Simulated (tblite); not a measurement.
**C3H4SSi (SMILES [SiH3]C1=C=CS1): a chain of runs**

Wanted: a structure relaxation (GFN1-xTB), then a structure relaxation, then a structure relaxation of C3H4SSi. The setting varied is the fmax. 

The results are computed with tblite 0.8.0.

5 further runs of the same task are left out: 5 set aside as unsound or not needed.

## 1. Starting point

The species is C3H4SSi (9 atoms), meant as a singlet with charge 0. SMILES: `[SiH3]C1=C=CS1`. The coordinates come from a GFN2-xTB relaxation. The run starts from this shape.

Bond lengths: Si1–C2 1.854 Å, C2–C3 1.335 Å, C3–C4 1.343 Å, C2–S5 1.879 Å, C4–S5 1.855 Å, Si1–H6 1.461 Å, Si1–H7 1.463 Å, Si1–H8 1.467 Å, C4–H9 1.069 Å. Some angles: Si1–C2–C3 138.4°, Si1–C2–S5 126.5°, C3–C2–S5 72.7°, C2–C3–C4 125.1°, C3–C4–S5 73.4°, C2–S5–C4 79.0°, C2–Si1–H6 105.9°, C2–Si1–H7 103.6°, C2–Si1–H8 113.9°, C3–C4–H9 131.7°.

## 2. A structure relaxation at GFN1-xTB (run 4)

Input file calc.py:

```python
# GFN1-xTB geometry optimisation with ASE
import json
import numpy as np
from ase import Atoms
from ase.units import Bohr
from tblite.ase import TBLite
from ase.units import Debye
from ase.optimize import BFGS

system = Atoms(["Si", "C", "C", "C", "S", "H", "H", "H", "H"], positions=Bohr * np.array([
    [1.634500, -1.507113, -2.428714],
    [0.469899, 0.650652, 0.074304],
    [-0.296177, 0.514535, 2.474483],
    [-1.807863, 2.199981, 3.619336],
    [-2.744317, 2.149771, 0.240789],
    [1.854577, 0.030160, -4.711068],
    [4.077311, -2.367884, -1.463102],
    [-0.031048, -3.669659, -2.914732],
    [-3.156863, 1.999576, 5.108705],
]))
start = system.get_positions()

system.calc = TBLite(method="GFN1-xTB", multiplicity=1, verbosity=0)
opt = BFGS(system, trajectory="opt.traj", logfile="-")
done = opt.run(fmax=0.05, steps=400)
print("converged:", done, "after", opt.nsteps, "steps")
print(f"E: {system.get_potential_energy():.6f} eV")
print(f"Dipole: {np.linalg.norm(system.get_dipole_moment()) / Debye:.4f} D")
print("Charges:", np.round(system.get_charges(), 4))
print("Final positions (angstrom):")
for a in system:
    print(f"{a.symbol:<2} {a.x:12.6f} {a.y:12.6f} {a.z:12.6f}")
print(f"largest displacement {np.linalg.norm(system.positions - start, axis=1).max():.4f} angstrom")
json.dump(dict(energy=system.get_potential_energy(), forces=system.get_forces().tolist(), dipole=system.get_dipole_moment().tolist(), charges=system.get_charges().tolist(),
               symbols=system.get_chemical_symbols(), start=start.tolist(), final=system.positions.tolist(), success=bool(done)), open("results.json", "w"))
```

The run is started by

```
$ python calc.py
```

What it wrote:

```text
Step     Time          Energy          fmax
BFGS:    0 hh:mm:ss     -377.752172        1.116841
BFGS:    1 hh:mm:ss     -377.768560        0.796074
BFGS:    2 hh:mm:ss     -377.782230        0.524575
BFGS:    3 hh:mm:ss     -377.798414        0.396343
BFGS:    4 hh:mm:ss     -377.802287        0.264154
BFGS:    5 hh:mm:ss     -377.806258        0.176294
BFGS:    6 hh:mm:ss     -377.808864        0.171892
BFGS:    7 hh:mm:ss     -377.811883        0.170619
BFGS:    8 hh:mm:ss     -377.813405        0.129848
BFGS:    9 hh:mm:ss     -377.814494        0.085711
BFGS:   10 hh:mm:ss     -377.815472        0.097201
BFGS:   11 hh:mm:ss     -377.816620        0.117518
BFGS:   12 hh:mm:ss     -377.817597        0.111844
BFGS:   13 hh:mm:ss     -377.818341        0.100146
BFGS:   14 hh:mm:ss     -377.819087        0.089761
BFGS:   15 hh:mm:ss     -377.820077        0.109293
BFGS:   16 hh:mm:ss     -377.821187        0.095305
BFGS:   17 hh:mm:ss     -377.822213        0.114216
BFGS:   18 hh:mm:ss     -377.823216        0.113156
BFGS:   19 hh:mm:ss     -377.824526        0.178893
BFGS:   20 hh:mm:ss     -377.826616        0.248314
BFGS:   21 hh:mm:ss     -377.829501        0.233895
BFGS:   22 hh:mm:ss     -377.831713        0.133613
BFGS:   23 hh:mm:ss     -377.832766        0.108063
BFGS:   24 hh:mm:ss     -377.833317        0.064520
BFGS:   25 hh:mm:ss     -377.833665        0.069471
BFGS:   26 hh:mm:ss     -377.833973        0.052669
BFGS:   27 hh:mm:ss     -377.834201        0.038810
converged: True after 27 steps
E: -377.834201 eV
Dipole: 1.6974 D
Charges: [ 0.2076 -0.1009  0.119  -0.0865  0.0166 -0.0696 -0.0691 -0.0725  0.0555]
Final positions (angstrom):
Si     0.873628    -0.815947    -1.297459
C      0.110531     0.095492     0.080685
C     -0.193000     0.286377     1.366043
C     -0.952422     1.220728     1.922978
S     -1.493257     1.105883     0.140682
H      0.999940     0.089662    -2.423089
H      2.179148    -1.249084    -0.839078
H      0.103328    -1.979152    -1.707214
H     -1.627886     1.246052     2.756453
largest displacement 0.2876 angstrom
```

It took 0.86 s on 1 thread of Intel Xeon Platinum 8259CL at 2.50GHz (Skylake/Cascade Lake), shared host.

Steps, from the record of the run:

```csv
step,energy from the first frame kept (eV),largest force (eV/Å)
0,0.0000,1.1168
2,-0.0301,0.5246
4,-0.0501,0.2642
6,-0.0567,0.1719
8,-0.0612,0.1299
10,-0.0633,0.0972
12,-0.0654,0.1118
14,-0.0669,0.0898
16,-0.0690,0.0953
18,-0.0710,0.1132
20,-0.0744,0.2483
22,-0.0795,0.1336
24,-0.0811,0.0645
26,-0.0818,0.0527
27,-0.0820,0.0388
```

After the run. Bond lengths: Si1–C2 1.820 Å, C2–C3 1.334 Å, C3–C4 1.327 Å, C2–S5 1.896 Å, C4–S5 1.866 Å, Si1–H6 1.450 Å, Si1–H7 1.450 Å, Si1–H8 1.454 Å, C4–H9 1.073 Å. Some angles: Si1–C2–C3 153.7°, Si1–C2–S5 130.2°, C3–C2–S5 72.6°, C2–C3–C4 129.4°, C3–C4–S5 73.8°, C2–S5–C4 79.5°, C2–Si1–H6 108.2°, C2–Si1–H7 106.7°, C2–Si1–H8 113.1°, C3–C4–H9 134.7°.

## 3. A structure relaxation at GFN1-xTB (run 5)

Input file job.py:

```python
"""GFN1-xTB geometry optimisation with ASE"""
import json
import numpy as np
from ase import Atoms
from ase.units import Bohr
from tblite.ase import TBLite
from ase.units import kcal, mol as mol_
from ase.units import Debye
from ase.optimize import BFGS

atoms = Atoms(["Si", "C", "C", "C", "S", "H", "H", "H", "H"], positions=Bohr * np.array([
    [1.634500, -1.507113, -2.428714],
    [0.469899, 0.650652, 0.074304],
    [-0.296177, 0.514535, 2.474483],
    [-1.807863, 2.199981, 3.619336],
    [-2.744317, 2.149771, 0.240789],
    [1.854577, 0.030160, -4.711068],
    [4.077311, -2.367884, -1.463102],
    [-0.031048, -3.669659, -2.914732],
    [-3.156863, 1.999576, 5.108705],
]))
start = atoms.get_positions()

atoms.calc = TBLite(method="GFN1-xTB", multiplicity=1, verbosity=0)
opt = BFGS(atoms, trajectory="opt.traj", logfile="-")
done = opt.run(fmax=0.02, steps=400)
print("converged:", done, "after", opt.nsteps, "steps")
print(f"E: {atoms.get_potential_energy() / (kcal / mol_):.6f} kcal/mol")
print(f"Dipole: {np.linalg.norm(atoms.get_dipole_moment()) / Debye:.4f} D")
for a, q in zip(atoms, atoms.get_charges()):
    print(f"{a.symbol}{a.index + 1} {q:+.4f}")
print("Final positions (angstrom):")
for a in atoms:
    print(f"{a.symbol:<2} {a.x:12.6f} {a.y:12.6f} {a.z:12.6f}")
print(f"largest displacement {np.linalg.norm(atoms.positions - start, axis=1).max():.4f} angstrom")
json.dump(dict(energy=atoms.get_potential_energy(), forces=atoms.get_forces().tolist(), dipole=atoms.get_dipole_moment().tolist(), charges=atoms.get_charges().tolist(),
               symbols=atoms.get_chemical_symbols(), start=start.tolist(), final=atoms.positions.tolist(), success=bool(done)), open("results.json", "w"))
```

The run is started by

```
$ python job.py
```

What it wrote:

```text
Step     Time          Energy          fmax
BFGS:    0 hh:mm:ss     -377.752172        1.116841
BFGS:    1 hh:mm:ss     -377.768560        0.796074
BFGS:    2 hh:mm:ss     -377.782230        0.524575
BFGS:    3 hh:mm:ss     -377.798414        0.396343
BFGS:    4 hh:mm:ss     -377.802287        0.264154
BFGS:    5 hh:mm:ss     -377.806258        0.176294
BFGS:    6 hh:mm:ss     -377.808864        0.171892
BFGS:    7 hh:mm:ss     -377.811883        0.170619
BFGS:    8 hh:mm:ss     -377.813405        0.129848
BFGS:    9 hh:mm:ss     -377.814494        0.085711
BFGS:   10 hh:mm:ss     -377.815472        0.097201
BFGS:   11 hh:mm:ss     -377.816620        0.117518
BFGS:   12 hh:mm:ss     -377.817597        0.111844
BFGS:   13 hh:mm:ss     -377.818341        0.100146
BFGS:   14 hh:mm:ss     -377.819087        0.089761
BFGS:   15 hh:mm:ss     -377.820077        0.109293
BFGS:   16 hh:mm:ss     -377.821187        0.095305
BFGS:   17 hh:mm:ss     -377.822213        0.114216
BFGS:   18 hh:mm:ss     -377.823216        0.113156
BFGS:   19 hh:mm:ss     -377.824526        0.178893
BFGS:   20 hh:mm:ss     -377.826616        0.248314
BFGS:   21 hh:mm:ss     -377.829501        0.233895
BFGS:   22 hh:mm:ss     -377.831713        0.133613
BFGS:   23 hh:mm:ss     -377.832766        0.108063
BFGS:   24 hh:mm:ss     -377.833317        0.064520
BFGS:   25 hh:mm:ss     -377.833665        0.069471
BFGS:   26 hh:mm:ss     -377.833973        0.052669
BFGS:   27 hh:mm:ss     -377.834201        0.038810
BFGS:   28 hh:mm:ss     -377.834366        0.033867
BFGS:   29 hh:mm:ss     -377.834474        0.026571
BFGS:   30 hh:mm:ss     -377.834542        0.019136
converged: True after 30 steps
E: -8713.071585 kcal/mol
Dipole: 1.7194 D
Si1 +0.2070
C2 -0.1008
C3 +0.1193
C4 -0.0863
S5 +0.0168
H6 -0.0698
H7 -0.0693
H8 -0.0726
H9 +0.0557
Final positions (angstrom):
Si     0.872175    -0.817088    -1.296461
C      0.105003     0.081936     0.085613
C     -0.195083     0.283834     1.369046
C     -0.952592     1.222653     1.919818
S     -1.496317     1.101725     0.140529
H      0.998493     0.094284    -2.417802
H      2.178788    -1.245861    -0.836805
H      0.109889    -1.980273    -1.721338
H     -1.620346     1.258800     2.757400
largest displacement 0.3027 angstrom
```

Wall time 0.9 s (1 thread of Intel Xeon Platinum 8259CL at 2.50GHz (Skylake/Cascade Lake), shared host).

Step by step:

```csv
step,energy from the first frame kept (eV),largest force (eV/Å)
0,0.0000,1.1168
2,-0.0301,0.5246
4,-0.0501,0.2642
6,-0.0567,0.1719
8,-0.0612,0.1299
10,-0.0633,0.0972
12,-0.0654,0.1118
14,-0.0669,0.0898
16,-0.0690,0.0953
18,-0.0710,0.1132
20,-0.0744,0.2483
22,-0.0795,0.1336
24,-0.0811,0.0645
26,-0.0818,0.0527
28,-0.0822,0.0339
30,-0.0824,0.0191
```

After the run. Bond lengths: Si1–C2 1.818 Å, C2–C3 1.333 Å, C3–C4 1.326 Å, C2–S5 1.899 Å, C4–S5 1.864 Å, Si1–H6 1.451 Å, Si1–H7 1.450 Å, Si1–H8 1.454 Å, C4–H9 1.072 Å. Some angles: Si1–C2–C3 154.3°, Si1–C2–S5 130.0°, C3–C2–S5 72.6°, C2–C3–C4 129.5°, C3–C4–S5 74.0°, C2–S5–C4 79.4°, C2–Si1–H6 108.3°, C2–Si1–H7 106.6°, C2–Si1–H8 113.4°, C3–C4–H9 134.8°.

## 4. A geometry optimisation at GFN1-xTB (run 6)

Input file script.py:

```python
# GFN1-xTB geometry optimisation with ASE
import json
import numpy as np
from ase import Atoms
from ase.units import Bohr
from tblite.ase import TBLite
from ase.units import kJ, mol as mol_
from ase.units import Debye
from ase.optimize import BFGS

system = Atoms(["Si", "C", "C", "C", "S", "H", "H", "H", "H"], positions=Bohr * np.array([
    [1.634500, -1.507113, -2.428714],
    [0.469899, 0.650652, 0.074304],
    [-0.296177, 0.514535, 2.474483],
    [-1.807863, 2.199981, 3.619336],
    [-2.744317, 2.149771, 0.240789],
    [1.854577, 0.030160, -4.711068],
    [4.077311, -2.367884, -1.463102],
    [-0.031048, -3.669659, -2.914732],
    [-3.156863, 1.999576, 5.108705],
]))
start = system.get_positions()

system.calc = TBLite(method="GFN1-xTB", verbosity=0)
opt = BFGS(system, trajectory="opt.traj", logfile="-")
done = opt.run(fmax=0.005, steps=400)
print("converged:", done, "after", opt.nsteps, "steps")
print(f"E: {system.get_potential_energy() / (kJ / mol_):.6f} kJ/mol")
print(f"Dipole: {np.linalg.norm(system.get_dipole_moment()) / Debye:.4f} D")
for a, q in zip(system, system.get_charges()):
    print(f"{a.symbol}{a.index + 1} {q:+.4f}")
print("Final positions (angstrom):")
for a in system:
    print(f"{a.symbol:<2} {a.x:12.6f} {a.y:12.6f} {a.z:12.6f}")
print(f"largest displacement {np.linalg.norm(system.positions - start, axis=1).max():.4f} angstrom")
json.dump(dict(energy=system.get_potential_energy(), forces=system.get_forces().tolist(), dipole=system.get_dipole_moment().tolist(), charges=system.get_charges().tolist(),
               symbols=system.get_chemical_symbols(), start=start.tolist(), final=system.positions.tolist(), success=bool(done)), open("results.json", "w"))
```

The run is started by

```
$ python script.py
```

What it wrote:

```text
Step     Time          Energy          fmax
BFGS:    0 hh:mm:ss     -377.752172        1.116841
BFGS:    1 hh:mm:ss     -377.768560        0.796074
BFGS:    2 hh:mm:ss     -377.782230        0.524575
BFGS:    3 hh:mm:ss     -377.798414        0.396343
BFGS:    4 hh:mm:ss     -377.802287        0.264154
BFGS:    5 hh:mm:ss     -377.806258        0.176294
BFGS:    6 hh:mm:ss     -377.808864        0.171892
BFGS:    7 hh:mm:ss     -377.811883        0.170619
BFGS:    8 hh:mm:ss     -377.813405        0.129848
BFGS:    9 hh:mm:ss     -377.814494        0.085711
BFGS:   10 hh:mm:ss     -377.815472        0.097201
BFGS:   11 hh:mm:ss     -377.816620        0.117518
BFGS:   12 hh:mm:ss     -377.817597        0.111844
BFGS:   13 hh:mm:ss     -377.818341        0.100146
BFGS:   14 hh:mm:ss     -377.819087        0.089761
BFGS:   15 hh:mm:ss     -377.820077        0.109293
BFGS:   16 hh:mm:ss     -377.821187        0.095305
BFGS:   17 hh:mm:ss     -377.822213        0.114216
BFGS:   18 hh:mm:ss     -377.823216        0.113156
BFGS:   19 hh:mm:ss     -377.824526        0.178893
BFGS:   20 hh:mm:ss     -377.826616        0.248314
BFGS:   21 hh:mm:ss     -377.829501        0.233895
BFGS:   22 hh:mm:ss     -377.831713        0.133613
BFGS:   23 hh:mm:ss     -377.832766        0.108063
BFGS:   24 hh:mm:ss     -377.833317        0.064520
BFGS:   25 hh:mm:ss     -377.833665        0.069471
BFGS:   26 hh:mm:ss     -377.833973        0.052669
BFGS:   27 hh:mm:ss     -377.834201        0.038810
BFGS:   28 hh:mm:ss     -377.834366        0.033867
BFGS:   29 hh:mm:ss     -377.834474        0.026571
BFGS:   30 hh:mm:ss     -377.834542        0.019136
BFGS:   31 hh:mm:ss     -377.834579        0.015131
BFGS:   32 hh:mm:ss     -377.834606        0.013724
BFGS:   33 hh:mm:ss     -377.834635        0.019933
BFGS:   34 hh:mm:ss     -377.834665        0.021154
BFGS:   35 hh:mm:ss     -377.834689        0.012972
BFGS:   36 hh:mm:ss     -377.834704        0.008571
BFGS:   37 hh:mm:ss     -377.834714        0.008264
BFGS:   38 hh:mm:ss     -377.834725        0.010264
BFGS:   39 hh:mm:ss     -377.834742        0.016443
BFGS:   40 hh:mm:ss     -377.834770        0.021716
BFGS:   41 hh:mm:ss     -377.834818        0.023431
BFGS:   42 hh:mm:ss     -377.834880        0.019151
BFGS:   43 hh:mm:ss     -377.834937        0.018825
BFGS:   44 hh:mm:ss     -377.834976        0.017220
BFGS:   45 hh:mm:ss     -377.835014        0.017550
BFGS:   46 hh:mm:ss     -377.835079        0.024365
BFGS:   47 hh:mm:ss     -377.835189        0.029202
BFGS:   48 hh:mm:ss     -377.835325        0.031021
BFGS:   49 hh:mm:ss     -377.835424        0.026870
BFGS:   50 hh:mm:ss     -377.835460        0.013991
BFGS:   51 hh:mm:ss     -377.835470        0.008998
BFGS:   52 hh:mm:ss     -377.835480        0.008674
BFGS:   53 hh:mm:ss     -377.835497        0.012843
BFGS:   54 hh:mm:ss     -377.835520        0.019836
BFGS:   55 hh:mm:ss     -377.835542        0.018147
BFGS:   56 hh:mm:ss     -377.835556        0.011428
BFGS:   57 hh:mm:ss     -377.835561        0.004826
converged: True after 57 steps
E: -36455.589913 kJ/mol
Dipole: 1.7009 D
Si1 +0.2071
C2 -0.1010
C3 +0.1194
C4 -0.0866
S5 +0.0166
H6 -0.0700
H7 -0.0692
H8 -0.0722
H9 +0.0557
Final positions (angstrom):
Si     0.871542    -0.812492    -1.302822
C      0.078553     0.087957     0.064230
C     -0.172099     0.315039     1.354782
C     -0.947389     1.234547     1.913110
S     -1.561436     1.036896     0.163955
H      1.058235     0.090088    -2.422900
H      2.151368    -1.258999    -0.788913
H      0.102573    -1.958897    -1.758332
H     -1.581337     1.265870     2.776890
largest displacement 0.3087 angstrom
```

Wall time 1.1 s (1 thread of Intel Xeon Platinum 8259CL at 2.50GHz (Skylake/Cascade Lake), shared host).

Steps, from the record of the run:

```csv
step,energy from the first frame kept (eV),largest force (eV/Å)
0,0.0000,1.1168
3,-0.0462,0.3963
6,-0.0567,0.1719
9,-0.0623,0.0857
12,-0.0654,0.1118
15,-0.0679,0.1093
18,-0.0710,0.1132
21,-0.0773,0.2339
24,-0.0811,0.0645
27,-0.0820,0.0388
30,-0.0824,0.0191
33,-0.0825,0.0199
36,-0.0825,0.0086
39,-0.0826,0.0164
42,-0.0827,0.0192
45,-0.0828,0.0175
48,-0.0832,0.0310
51,-0.0833,0.0090
54,-0.0833,0.0198
57,-0.0834,0.0048
```

After the run. Bond lengths: Si1–C2 1.819 Å, C2–C3 1.334 Å, C3–C4 1.326 Å, C2–S5 1.897 Å, C4–S5 1.864 Å, Si1–H6 1.451 Å, Si1–H7 1.450 Å, Si1–H8 1.454 Å, C4–H9 1.072 Å. Some angles: Si1–C2–C3 153.3°, Si1–C2–S5 131.6°, C3–C2–S5 72.6°, C2–C3–C4 129.4°, C3–C4–S5 74.0°, C2–S5–C4 79.5°, C2–Si1–H6 109.2°, C2–Si1–H7 105.7°, C2–Si1–H8 113.3°, C3–C4–H9 134.9°.

## 5. Summary of results

```
                                quantity         value
run 4, GFN1-xTB: total energy at the end  -13.88515 Eh
          run 4, GFN1-xTB: dipole moment        1.70 D
run 5, GFN1-xTB: total energy at the end  -13.88516 Eh
          run 5, GFN1-xTB: dipole moment        1.72 D
run 6, GFN1-xTB: total energy at the end  -13.88520 Eh
```

The optimisation (run 4, GFN1-xTB) took 27 steps and changed the energy by -0.082 eV. The optimisation (run 5, GFN1-xTB) took 30 steps and changed the energy by -0.082 eV. The optimisation (run 6, GFN1-xTB) took 57 steps and changed the energy by -0.083 eV. Mulliken charges (run 6, GFN1-xTB) run from -0.10 on C2 to +0.21 on Si1.
